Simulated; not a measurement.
# Ti6O: a trial structure relaxed, part 2 of 3

Where does Ti6O go from the start given, anti-CaB6 type (Pm-3m, No. 221)?

DFT PBE, scalar-relativistic, plane waves, PAW. The steps go on from the part before.

## 3. Coarse relaxation

File input.yaml:

```yaml
crystal:
  lattice:
    - [4.7907100999, 0.0, 0.0]
    - [0.0, 4.7907100999, 0.0]
    - [0.0, 0.0, 4.7907100999]
  atoms:
    - { symbol: Ti, position: [0.5, 0.5, 0.2] }
    - { symbol: Ti, position: [0.5, 0.5, 0.8] }
    - { symbol: Ti, position: [0.2, 0.5, 0.5] }
    - { symbol: Ti, position: [0.8, 0.5, 0.5] }
    - { symbol: Ti, position: [0.5, 0.2, 0.5] }
    - { symbol: Ti, position: [0.5, 0.8, 0.5] }
    - { symbol: O, position: [0.0, 0.0, 0.0] }
basis:
  ecutwfc: 420
kpoints:
  mp_grid: { grid: [4, 4, 4] }
hamiltonian:
  xc: pbe
scf:
  occupations: { method: gaussian, width: 0.1 }
  lower_state_search: "off"
output:
  forces: true
  stress: true
  eigenvalues: true
relax:
  adjacent_minimum: "off"
  f_tol: 0.04
  max_steps: 70
  cell: { stress_tol: 0.4 }
```

Launch:

```console
$ dft run input.yaml --threads 1 --pin off --max-ram 2560MiB --backend cpu --events-out ev --progress --plain --runs-dir out
```

The log of the run:

```text
Warning: RAYON_NUM_THREADS=1 ignored (pool sized by the plan → 1); use --threads N
Engine: dft, aarch64-unknown-linux-gnu
Pseudopotentials: kind: paw
Pseudopotential: Ti, paw, valence charge 12, recommended cutoff 420 eV (normal), Ti.paw
Pseudopotential: O, paw, valence charge 6, recommended cutoff 420 eV (normal), O.paw
Functional definition: PBE
  parameter kappa = 0.804
  parameter beta = 0.06672455060314922
  exchange = pbe_x(kappa = kappa, mu = beta*pi^2/3)
  correlation = pbe_c(beta = beta)
Crystal: 7 atoms, lattice volume = 109.951 Å³
Basis set: ecut = 420 eV, 2109 PW (Γ), exchange–correlation on 72×72×72 points (8 copies of the dense FFT grid, shifted against one another)
Bands: 47, of which v1, the nominal top of the filled ones, is band 39 counted from 1 (38 counted from 0)
Symmetry: 48 space group operations
Space group: Pm-3m (ITA 221), of the structure as read, at distance tolerance 4.8e-5 Å
k-points: 10 of 64
Non-local potential: Ti, projectors of the file, l = 0: 3, l = 1: 2, l = 2: 3, l = 3: 1
Non-local potential: O, projectors of the file, l = 0: 2, l = 1: 2, l = 2: 1
PAW form: soft (Blöchl's): semilocal exchange-correlation on the pseudo side does not see the compensation charge
PAW one-centre angular grid: Ti, 590 points (default); XC on 64 Gauss nodes
PAW one-centre angular grid: O, 110 points (default); XC on 64 Gauss nodes
Initial density: superposition of atomic densities (neutral atoms: chi_scale 0, normalization atom), corrected by the library's trained network
Initial wavefunctions: pseudopotential atomic-orbital guess
Functional: x = pbe(κ = 0.804, μ = 0.2195149727645171), c = pbe(β = 0.06672455060314922)
SCF iter   1: F=—  HF=-15533.178287 eV  |F-HF|=—  |Δ(HF+E_count)|=         —  Δρ=4.26e-2  dr2=2.50e0  ethr=1.77e-3  ⟨swp⟩=6.4  Hψ=1831  notcnv=0
preconditioner: auto → LDOS  [metal: Δε(μ)=0.071 eV  Ē_g=4.122 eV  σ=0.100 eV  W_gap=0.35  n_scr=26 (ndim 8)  ℏωp=19.4 eV  f_vac=0.025  D(μ)=10.51/eV (n_scr^D=146)  β→1.0]
SCF iter   2: F=—  HF=-15532.540148 eV  |F-HF|=—  |Δ(HF+E_count)|=   6.38e-1  Δρ=2.13e-2  dr2=3.20e-1  ethr=1.77e-3  ⟨swp⟩=3.5  Hψ=1009  notcnv=0  defer=13
preconditioner: auto → Kerker (q_TF=auto, 2.577 Å⁻¹)  [metal: Δε(μ)=0.045 eV  Ē_g=3.992 eV  σ=0.100 eV  W_gap=0.24  n_scr=26 (ndim 8)  ℏωp=19.4 eV  f_vac=0.009  D(μ)=10.70/eV (n_scr^D=146)  β→0.5]
SCF iter   3: F=—  HF=-15532.690450 eV  |F-HF|=—  |Δ(HF+E_count)|=   1.50e-1  Δρ=2.15e-2  dr2=6.26e-1  ethr=4.10e-4  ⟨swp⟩=2.0  Hψ=674  notcnv=0  defer=13
SCF iter   4: F=—  HF=-15532.640588 eV  |F-HF|=—  |Δ(HF+E_count)|=   4.99e-2  Δρ=6.23e-3  dr2=2.01e-2  ethr=4.10e-4  ⟨swp⟩=2.1  Hψ=729  notcnv=0  defer=11
SCF iter   5: F=—  HF=-15532.662646 eV  |F-HF|=—  |Δ(HF+E_count)|=   2.21e-2  Δρ=9.79e-4  dr2=1.29e-3  ethr=2.58e-5  ⟨swp⟩=2.0  Hψ=669  notcnv=0  defer=10
SCF iter   6: F=—  HF=-15532.663000 eV  |F-HF|=—  |Δ(HF+E_count)|=   3.54e-4  Δρ=2.63e-4  dr2=6.60e-5  ethr=1.65e-6  ⟨swp⟩=2.0  Hψ=566  notcnv=0  defer=10
SCF iter   7: F=—  HF=-15532.662413 eV  |F-HF|=—  |Δ(HF+E_count)|=   5.87e-4  Δρ=7.03e-5  dr2=1.36e-5  ethr=8.46e-8  ⟨swp⟩=2.0  Hψ=595  notcnv=0  defer=10
SCF iter   8: F=—  HF=-15532.662414 eV  |F-HF|=—  |Δ(HF+E_count)|=   9.42e-7  Δρ=2.12e-5  dr2=1.49e-6  ethr=1.75e-8  ⟨swp⟩=1.5  Hψ=487  notcnv=0  defer=10
SCF iter   9: F=-15532.662414 eV  HF=-15532.662414 eV  |F-HF|=5.40e-9  |Δ(HF+E_count)|=   4.28e-8  Δρ=4.15e-6  dr2=1.39e-8  ethr=1.28e-10  ⟨swp⟩=9.0  Hψ=1882  notcnv=0
SCF 1 converged in 9 iterations: F = -15532.662414 eV  dr2 = 1.39e-8
relax step   1: F+E_penalty+E_count = -15532.66241443 eV  Δ(F+E_penalty+E_count) = +0.000e0 eV  max|allowed force component| = 8.565e0 eV/Å  Δτ_max = 0.0000 Å  P = +61.352 GPa  Ω = 109.951 Å³  (9 SCF iters, dr2 threshold 1.00e-7 eV, accepted)
Crystal: 7 atoms, lattice volume = 126.922 Å³
Basis set: ecut = 420 eV, 2517 PW (Γ), exchange–correlation on 72×72×72 points (8 copies of the dense FFT grid, shifted against one another)
Initial density: handed on by an earlier stage of this run
Initial wavefunctions: those handed on with the density
SCF iter   1: F=—  HF=-15543.670192 eV  |F-HF|=—  |Δ(HF+E_count)|=         —  Δρ=9.68e-2  dr2=2.84e1  ethr=3.10e-3  ⟨swp⟩=9.4  Hψ=1889  notcnv=0
preconditioner: auto → LDOS  [metal: Δε(μ)=0.049 eV  Ē_g=2.974 eV  σ=0.100 eV  W_gap=0.27  n_scr=32 (ndim 8)  ℏωp=17.4 eV  f_vac=0.036  D(μ)=5.24/eV (n_scr^D=32)  β→1.0]
SCF iter   2: F=—  HF=-15544.288120 eV  |F-HF|=—  |Δ(HF+E_count)|=   6.18e-1  Δρ=2.10e-1  dr2=1.11e2  ethr=3.10e-3  ⟨swp⟩=3.9  Hψ=1177  notcnv=0  defer=10  recentre
SCF iter   3: F=—  HF=-15541.298310 eV  |F-HF|=—  |Δ(HF+E_count)|=    2.99e0  Δρ=7.84e-2  dr2=1.54e1  ethr=3.10e-3  ⟨swp⟩=3.3  Hψ=1012  notcnv=0  defer=13
SCF iter   4: F=—  HF=-15539.773845 eV  |F-HF|=—  |Δ(HF+E_count)|=    1.52e0  Δρ=4.11e-2  dr2=5.01e0  ethr=3.10e-3  ⟨swp⟩=2.2  Hψ=709  notcnv=0  defer=13
SCF iter   5: F=—  HF=-15539.435247 eV  |F-HF|=—  |Δ(HF+E_count)|=   3.39e-1  Δρ=4.23e-2  dr2=4.38e0  ethr=3.10e-3  ⟨swp⟩=2.7  Hψ=735  notcnv=0  defer=13
SCF iter   6: F=—  HF=-15539.292749 eV  |F-HF|=—  |Δ(HF+E_count)|=   1.42e-1  Δρ=6.87e-3  dr2=1.22e-1  ethr=3.10e-3  ⟨swp⟩=1.7  Hψ=537  notcnv=0  defer=8
SCF iter   7: F=—  HF=-15539.299854 eV  |F-HF|=—  |Δ(HF+E_count)|=   7.11e-3  Δρ=1.01e-2  dr2=2.68e-1  ethr=1.56e-4  ⟨swp⟩=1.0  Hψ=489  notcnv=0  defer=8
SCF iter   8: F=—  HF=-15539.290842 eV  |F-HF|=—  |Δ(HF+E_count)|=   9.01e-3  Δρ=4.11e-3  dr2=4.82e-2  ethr=1.56e-4  ⟨swp⟩=1.3  Hψ=466  notcnv=0  defer=8
SCF iter   9: F=—  HF=-15539.288657 eV  |F-HF|=—  |Δ(HF+E_count)|=   2.18e-3  Δρ=1.24e-3  dr2=4.49e-3  ethr=6.18e-5  ⟨swp⟩=1.2  Hψ=465  notcnv=0  defer=8
SCF iter  10: F=—  HF=-15539.288434 eV  |F-HF|=—  |Δ(HF+E_count)|=   2.23e-4  Δρ=7.72e-5  dr2=8.60e-6  ethr=5.75e-6  ⟨swp⟩=1.5  Hψ=476  notcnv=0  defer=8
SCF iter  11: F=—  HF=-15539.287408 eV  |F-HF|=—  |Δ(HF+E_count)|=   1.03e-3  Δρ=9.59e-5  dr2=2.08e-5  ethr=1.10e-8  ⟨swp⟩=2.8  Hψ=839  notcnv=0  defer=8
SCF iter  12: F=-15539.287406 eV  HF=-15539.287407 eV  |F-HF|=4.21e-7  |Δ(HF+E_count)|=   9.47e-7  Δρ=1.30e-5  dr2=4.71e-7  ethr=8.97e-10  ⟨swp⟩=8.3  Hψ=2102  notcnv=0
SCF 2 converged in 12 iterations: F = -15539.287406 eV  dr2 = 4.71e-7
relax step   2: F+E_penalty+E_count = -15539.28740647 eV  Δ(F+E_penalty+E_count) = -6.625e0 eV  max|allowed force component| = 4.362e0 eV/Å  Δτ_max = 0.0422 Å  P = +36.078 GPa  Ω = 126.922 Å³  energy of the carried Pulay correction = -2.522e-2 eV  (12 SCF iters, dr2 threshold 7.00e-7 eV, accepted)
Crystal: 7 atoms, lattice volume = 145.642 Å³
Basis set: ecut = 420 eV, 2897 PW (Γ), exchange–correlation on 72×72×72 points (8 copies of the dense FFT grid, shifted against one another)
SCF iter   1: F=—  HF=-15545.951710 eV  |F-HF|=—  |Δ(HF+E_count)|=         —  Δρ=7.79e-2  dr2=2.08e1  ethr=3.10e-3  ⟨swp⟩=10.3  Hψ=2014  notcnv=0
preconditioner: auto → LDOS  [metal: Δε(μ)=0.065 eV  Ē_g=2.505 eV  σ=0.100 eV  W_gap=0.35  n_scr=32 (ndim 8)  ℏωp=16.3 eV  f_vac=0.054  D(μ)=8.00/eV (n_scr^D=80)  β→1.0]
SCF iter   2: F=—  HF=-15544.411318 eV  |F-HF|=—  |Δ(HF+E_count)|=    1.54e0  Δρ=1.24e-1  dr2=4.47e1  ethr=3.10e-3  ⟨swp⟩=3.5  Hψ=1103  notcnv=0  defer=10
SCF iter   3: F=—  HF=-15543.167044 eV  |F-HF|=—  |Δ(HF+E_count)|=    1.24e0  Δρ=2.46e-2  dr2=1.99e0  ethr=3.10e-3  ⟨swp⟩=2.8  Hψ=837  notcnv=0  defer=7
SCF iter   4: F=—  HF=-15543.128950 eV  |F-HF|=—  |Δ(HF+E_count)|=   3.81e-2  Δρ=1.78e-2  dr2=1.06e0  ethr=2.56e-3  ⟨swp⟩=2.3  Hψ=618  notcnv=0  defer=5
SCF iter   5: F=—  HF=-15543.070747 eV  |F-HF|=—  |Δ(HF+E_count)|=   5.82e-2  Δρ=2.72e-3  dr2=1.26e-2  ethr=1.36e-3  ⟨swp⟩=2.0  Hψ=520  notcnv=0  defer=6
SCF iter   6: F=—  HF=-15543.079035 eV  |F-HF|=—  |Δ(HF+E_count)|=   8.29e-3  Δρ=1.01e-2  dr2=2.95e-1  ethr=1.62e-5  ⟨swp⟩=3.0  Hψ=967  notcnv=0  defer=6
SCF iter   7: F=—  HF=-15543.070942 eV  |F-HF|=—  |Δ(HF+E_count)|=   8.09e-3  Δρ=3.06e-3  dr2=3.43e-2  ethr=1.62e-5  ⟨swp⟩=2.0  Hψ=538  notcnv=0  defer=6
SCF iter   8: F=—  HF=-15543.069604 eV  |F-HF|=—  |Δ(HF+E_count)|=   1.34e-3  Δρ=1.43e-3  dr2=7.42e-3  ethr=1.62e-5  ⟨swp⟩=1.3  Hψ=471  notcnv=0  defer=6
SCF iter   9: F=—  HF=-15543.069262 eV  |F-HF|=—  |Δ(HF+E_count)|=   3.42e-4  Δρ=1.51e-4  dr2=7.35e-5  ethr=9.52e-6  ⟨swp⟩=1.5  Hψ=474  notcnv=0  defer=6
SCF iter  10: F=—  HF=-15543.068233 eV  |F-HF|=—  |Δ(HF+E_count)|=   1.03e-3  Δρ=5.95e-5  dr2=1.34e-5  ethr=9.43e-8  ⟨swp⟩=2.0  Hψ=605  notcnv=0  defer=6
SCF iter  11: F=—  HF=-15543.068232 eV  |F-HF|=—  |Δ(HF+E_count)|=   1.11e-6  Δρ=3.70e-5  dr2=3.44e-6  ethr=1.71e-8  ⟨swp⟩=2.2  Hψ=782  notcnv=0  defer=6
SCF iter  12: F=-15543.068231 eV  HF=-15543.068231 eV  |F-HF|=2.09e-7  |Δ(HF+E_count)|=   9.13e-7  Δρ=9.21e-6  dr2=2.67e-7  ethr=8.97e-10  ⟨swp⟩=7.4  Hψ=2205  notcnv=0
SCF 3 converged in 12 iterations: F = -15543.068231 eV  dr2 = 2.67e-7
relax step   3: F+E_penalty+E_count = -15543.06823126 eV  Δ(F+E_penalty+E_count) = -3.781e0 eV  max|allowed force component| = 1.643e0 eV/Å  Δτ_max = 0.0437 Å  P = +16.864 GPa  Ω = 145.642 Å³  energy of the carried Pulay correction = -4.919e-2 eV  (12 SCF iters, dr2 threshold 7.00e-7 eV, accepted)
[... from here on, the SCF cycles and remarks between the steps are left out ...]
relax step   4: F+E_penalty+E_count = -15544.49817600 eV  Δ(F+E_penalty+E_count) = -1.430e0 eV  max|allowed force component| = 6.614e-1 eV/Å  Δτ_max = 0.0294 Å  P = +3.239 GPa  Ω = 166.087 Å³  energy of the carried Pulay correction = -7.173e-2 eV  (14 SCF iters, dr2 threshold 7.00e-7 eV, accepted)
relax step   5: F+E_penalty+E_count = -15544.59552065 eV  Δ(F+E_penalty+E_count) = -9.734e-2 eV  max|allowed force component| = 3.115e-1 eV/Å  Δτ_max = 0.0134 Å  P = -0.254 GPa  Ω = 172.481 Å³  energy of the carried Pulay correction = -7.814e-2 eV  (10 SCF iters, dr2 threshold 7.00e-7 eV, accepted)
relax step   6: F+E_penalty+E_count = -15544.60217878 eV  Δ(F+E_penalty+E_count) = -6.658e-3 eV  max|allowed force component| = 2.053e-1 eV/Å  Δτ_max = 0.0044 Å  P = -0.450 GPa  Ω = 172.877 Å³  energy of the carried Pulay correction = -7.852e-2 eV  (7 SCF iters, dr2 threshold 7.00e-7 eV, accepted)
relax step   7: F+E_penalty+E_count = -15544.60896673 eV  Δ(F+E_penalty+E_count) = -6.788e-3 eV  max|allowed force component| = 4.128e-2 eV/Å  Δτ_max = 0.0082 Å  P = +0.158 GPa  Ω = 171.982 Å³  energy of the carried Pulay correction = -7.765e-2 eV  (7 SCF iters, dr2 threshold 7.00e-7 eV, accepted)
relax step   8: F+E_penalty+E_count = -15544.60897413 eV  Δ(F+E_penalty+E_count) = -7.401e-6 eV  max|allowed force component| = 5.751e-3 eV/Å  Δτ_max = 0.0013 Å  P = -0.023 GPa  Ω = 172.256 Å³  energy of the carried Pulay correction = -7.792e-2 eV  (6 SCF iters, dr2 threshold 1.07e-7 eV, accepted)
relax step   9: F+E_penalty+E_count = -15545.31057047 eV  Δ(F+E_penalty+E_count) = -7.016e-1 eV  max|allowed force component| = 6.239e-2 eV/Å  Δτ_max = 0.0000 Å  P = +5.655 GPa  Ω = 172.256 Å³  stress off target by 5.66e0 GPa  SCF on the basis re-selected at this cell (its energy is not comparable with the rows above)  (9 SCF iters)
relax step  10: F+E_penalty+E_count = -15545.66502269 eV  Δ(F+E_penalty+E_count) = -3.545e-1 eV  max|allowed force component| = 3.793e-2 eV/Å  Δτ_max = 0.0012 Å  P = +0.080 GPa  Ω = 195.475 Å³  energy of the carried Pulay correction = -2.372e-2 eV  (15 SCF iters, dr2 threshold 7.00e-7 eV, accepted)
iter 1 solved again at ethr=3.53e-5 eV; its pass at ethr=3.10e-3 eV (dr2=2.75e-2 eV) is discarded
SCF iter   1: F=—  HF=-15545.682321 eV  |F-HF|=—  |Δ(HF+E_count)|=         —  Δρ=9.84e-4  dr2=1.80e-3  ethr=3.53e-5  ⟨swp⟩=2.6  Hψ=2561  notcnv=0
eigensolver tolerance schedule: the retry pair's looser diagonalisation over-reported the residual by 14.28 of it (diagonalisation noise at 0.20 of the residual, at the tolerance the schedule requests for it); recorded, not acted on — ethr = c·dr2/N_el stays at c = 1.0e-1
preconditioner: auto → LDOS  [metal: Δε(μ)=0.018 eV  Ē_g=2.533 eV  σ=0.100 eV  W_gap=0.10  n_scr=32 (ndim 8)  ℏωp=14.5 eV  f_vac=0.081  D(μ)=18.45/eV (n_scr^D=250)  β→1.0]
SCF iter   2: F=—  HF=-15545.688062 eV  |F-HF|=—  |Δ(HF+E_count)|=   5.74e-3  Δρ=4.93e-4  dr2=6.41e-4  ethr=2.31e-6  ⟨swp⟩=2.0  Hψ=612  notcnv=0
SCF iter   3: F=—  HF=-15545.688034 eV  |F-HF|=—  |Δ(HF+E_count)|=   2.84e-5  Δρ=1.48e-4  dr2=6.77e-5  ethr=8.22e-7  ⟨swp⟩=1.1  Hψ=473  notcnv=0
SCF iter   4: F=—  HF=-15545.687152 eV  |F-HF|=—  |Δ(HF+E_count)|=   8.82e-4  Δρ=7.25e-5  dr2=1.49e-5  ethr=8.68e-8  ⟨swp⟩=1.4  Hψ=479  notcnv=0
SCF iter   5: F=—  HF=-15545.687151 eV  |F-HF|=—  |Δ(HF+E_count)|=   8.63e-7  Δρ=1.29e-5  dr2=4.03e-7  ethr=1.91e-8  ⟨swp⟩=1.2  Hψ=474  notcnv=0
SCF iter   6: F=—  HF=-15545.687157 eV  |F-HF|=—  |Δ(HF+E_count)|=   5.35e-6  Δρ=5.97e-6  dr2=5.07e-8  ethr=5.16e-10  ⟨swp⟩=2.1  Hψ=668  notcnv=0
SCF iter   7: F=—  HF=-15545.687157 eV  |F-HF|=—  |Δ(HF+E_count)|=   1.07e-8  Δρ=2.35e-6  dr2=5.76e-9  ethr=6.50e-11  ⟨swp⟩=2.3  Hψ=744  notcnv=0
SCF iter   8: F=-15545.687157 eV  HF=-15545.687157 eV  |F-HF|=7.28e-12  |Δ(HF+E_count)|=   6.06e-9  Δρ=4.04e-7  dr2=2.81e-10  ethr=5.74e-12  ⟨swp⟩=4.5  Hψ=1478  notcnv=0
SCF 11 converged in 8 iterations: F = -15545.687157 eV  dr2 = 2.81e-10
relax step  11: F+E_penalty+E_count = -15545.68715657 eV  Δ(F+E_penalty+E_count) = -2.213e-2 eV  max|allowed force component| = 3.779e-2 eV/Å  Δτ_max = 0.0000 Å  P = +0.125 GPa  Ω = 195.475 Å³  stress off target by 1.25e-1 GPa  SCF on the basis re-selected at this cell (its energy is not comparable with the rows above)  (8 SCF iters)
basis re-selected at this cell: Δ(F+E_penalty+E_count) = -2.213e-2 eV, ΔP = +0.044 GPa vs the last step (what re-selecting the basis moved, of the pressure what is left beyond the Pulay correction that the steps carried, after the strain that the cell walked since its last selection, with what the two solves' SCF thresholds leave and, on support functions, any second-order correction that the steps lacked; it is no measure of the basis error at this ecutwfc). This SCF's stress stands 1.25e-1 GPa from its target on what of the cell is left free (relax.cell.stress_tol is 4.00e-1 GPa) and its largest allowed force component is 3.78e-2 eV/Å (relax.f_tol is 4.00e-2 eV/Å): within both
SCF converged after 8 iterations
Free energy (F): -15545.687157 eV
Harris-Foulkes:  -15545.687157 eV  (|F-HF|=7.28e-12)
Internal energy: -15545.594828 eV  (E = F + TS)
E sigma→0 (E₀):  -15545.640992 eV
Entropy (-TS):   -0.092329 eV (-13.190 meV/atom)
Fermi energy:    5.171811 eV
--- Per-component energies (eV) ---
  E_band       = -1506.935737
  E_kinetic    = 1827.459723
  E_local      = -9941.295154  (includes V_loc(G=0)·N_el)
  E_nonlocal   = 127.303322
  E_hartree    = 4191.452918
  E_xc         = -649.415838
  E_vxc        = -813.396762  (∫ρ·V_xc dr)
  E_paw        = -6461.041004  (= ΣΔE_a)
  E_vpaw       = -1089.915461  (= ΣTr[D̂ρ^β])
  E_aug_tail   = 0.002962  (compensation charges beyond the density's cutoff)
  E_ewald      = -4640.061756
  E_smearing   = -0.092329  (= −TS)
  E_closure    = 0.000000  (closes the sum)
  Σ components = -15545.687157   (vs F -15545.687157, Δ=0.00e0)
--- Forces (eV/Å), atoms counted from 1 ---
  atom   1  Ti    -0.00000000     0.00000000    -0.03778898
  atom   2  Ti     0.00000000    -0.00000000     0.03778898
  atom   3  Ti    -0.03778898    -0.00000000     0.00000000
  atom   4  Ti     0.03778898     0.00000000    -0.00000000
  atom   5  Ti     0.00000000    -0.03778898     0.00000000
  atom   6  Ti    -0.00000000     0.03778898    -0.00000000
  atom   7  O     -0.00000000    -0.00000000     0.00000000
  max |Σ_I F_I| component: 1.39e-17 eV/Å
--- Stress (GPa, compression-positive) ---
        0.124761       0.000000      -0.000000
        0.000000       0.124761      -0.000000
       -0.000000      -0.000000       0.124761
  P = ⅓ Tr σ = 0.1248 GPa (1.248 kbar)
--- Band table (eV; the first three rows and the last of 10) ---
  k-point 0: bands = ["-51.6333", "-51.5078", "-51.5078", "-50.6611", "-50.6611", "-50.6611", "-29.3553", "-28.8189", "-28.8189", "-27.8029", "-27.8029", "-27.8029", "-27.7038", "-27.7038", "-27.7038", "-27.3998", "-27.3998", "-27.3998", "-27.0183", "-27.0183", "-27.0183", "-25.8019", "-25.8019", "-25.8019", "-9.8567", "1.2535", "2.6457", "3.5630", "3.5630", "3.5630", "4.3087", "4.3087", "4.5593", "4.5593", "4.5593", "4.8029", "4.8029", "4.8029", "5.0878", "5.0878", "5.0878", "5.5616", "6.1570", "6.1570", "6.4055", "6.4055", "6.4055"]
  k-point 1: bands = ["-51.6188", "-51.5243", "-51.5078", "-50.6611", "-50.6611", "-50.6591", "-29.2971", "-28.9022", "-28.8189", "-27.8016", "-27.8016", "-27.7736", "-27.7335", "-27.7335", "-27.7038", "-27.3998", "-27.3294", "-27.3294", "-27.0632", "-27.0632", "-27.0183", "-25.8081", "-25.7990", "-25.7990", "-9.8563", "1.4814", "2.8324", "3.4023", "3.6799", "3.6799", "4.0850", "4.4263", "4.4263", "4.5552", "4.5593", "4.5593", "4.7806", "4.8109", "5.0171", "5.4403", "5.4403", "5.4975", "5.6288", "6.0755", "6.1126", "6.2677", "6.2677"]
  k-point 2: bands = ["-51.5958", "-51.5493", "-51.5078", "-50.6611", "-50.6611", "-50.6572", "-29.1985", "-29.0238", "-28.8189", "-27.7992", "-27.7992", "-27.7586", "-27.7586", "-27.7463", "-27.7038", "-27.3998", "-27.2216", "-27.2216", "-27.1513", "-27.1513", "-27.0183", "-25.8144", "-25.7961", "-25.7961", "-9.8559", "1.7881", "3.0864", "3.1364", "3.9696", "3.9696", "3.9953", "4.0311", "4.0311", "4.5283", "4.5283", "4.7520", "4.8584", "4.9601", "5.0169", "5.1286", "5.3975", "5.6819", "5.7925", "5.7925", "5.8262", "6.0199", "6.0199"]
  k-point 9: bands = ["-51.5493", "-51.5493", "-51.5493", "-50.7595", "-50.6125", "-50.6125", "-29.0156", "-29.0156", "-29.0156", "-27.9208", "-27.9208", "-27.9208", "-27.5619", "-27.5619", "-27.5619", "-27.2251", "-27.2251", "-27.2251", "-27.1688", "-27.1688", "-27.1688", "-26.2669", "-25.6204", "-25.6204", "-9.8548", "3.4209", "3.4209", "3.4209", "3.4314", "4.0385", "4.0385", "4.0385", "4.1801", "4.4374", "4.4374", "4.4374", "5.0546", "5.0546", "5.0546", "5.4630", "5.4630", "5.4630", "5.6098", "5.6098", "5.6098", "5.7792", "6.1966"]
--- Relaxed structure (9 steps of the walk, 9 accepted, 2 SCFs on fresh bases) ---
  F+E_penalty+E_count = -15545.68715657 eV   max|allowed force component| = 3.779e-2 eV/Å   (the final SCF, on the basis selected at the relaxed cell)
  cell:  # Å, volume = 195.4750 Å³
    - [5.803594970985685, -5.938283995193995e-34, 3.298155029763141e-33]
    - [1.588892204119468e-33, 5.803594970985685, -5.216060266048763e-34]
    - [1.2438297557500896e-33, -6.419766481290786e-34, 5.803594970985686]
  atoms:
    - { symbol: Ti, position: [0.49999999999999994, 0.49999999999999994, 0.17053158823799885] }
    - { symbol: Ti, position: [0.49999999999999994, 0.49999999999999994, 0.8294684117620013] }
    - { symbol: Ti, position: [0.17053158823799885, 0.49999999999999994, 0.49999999999999994] }
    - { symbol: Ti, position: [0.8294684117620013, 0.49999999999999994, 0.49999999999999994] }
    - { symbol: Ti, position: [0.49999999999999994, 0.17053158823799885, 0.49999999999999994] }
    - { symbol: Ti, position: [0.49999999999999994, 0.8294684117620013, 0.49999999999999994] }
    - { symbol: O, position: [-1.448406135877867e-18, -2.3536599708015315e-18, -1.3708129500272674e-18] }
```

Run time: 66 s. Hardware: 1 thread of Arm Neoverse V2, shared host; peak memory 0.44 GiB.

The steps of the relaxation:

```
step  E - E(step 1) (eV/cell)  largest force component (eV/Å)  pressure (GPa)  volume (Å³)
   1                   0.0000                          8.5648           61.35       109.95
   2                  -6.6250                          4.3617           36.08       126.92
   3                 -10.4058                          1.6435           16.86       145.64
   4                 -11.8358                          0.6614            3.24       166.09
   5                 -11.9331                          0.3115           -0.25       172.48
   6                 -11.9398                          0.2053           -0.45       172.88
   7                 -11.9466                          0.0413            0.16       171.98
   8                 -11.9466                          0.0058           -0.02       172.26
   9                 -12.6482                          0.0624            5.66       172.26
  10                 -13.0026                          0.0379            0.08       195.48
  11                 -13.0247                          0.0378            0.12       195.48
```

Step 1 is the start. Steps 9, 11 each repeat the geometry before them on a plane-wave basis chosen anew, so the energy can jump there without any move.

|  | before | after | change |
| --- | --- | --- | --- |
| a (Å) | 4.791 | 5.804 | +21.1 % |
| b (Å) | 4.791 | 5.804 | +21.1 % |
| c (Å) | 4.791 | 5.804 | +21.1 % |
| volume (Å³/atom) | 15.71 | 27.93 | +77.8 % |
| shortest distance (Å) | 1.916 | 1.979 | +3.3 % |
| space group (0.01 Å) | Pm-3m | Pm-3m | same |

The run keeps the 48 symmetry operations of the start, so it could not have lowered the symmetry.

(Part 2 of 3 ends here.)
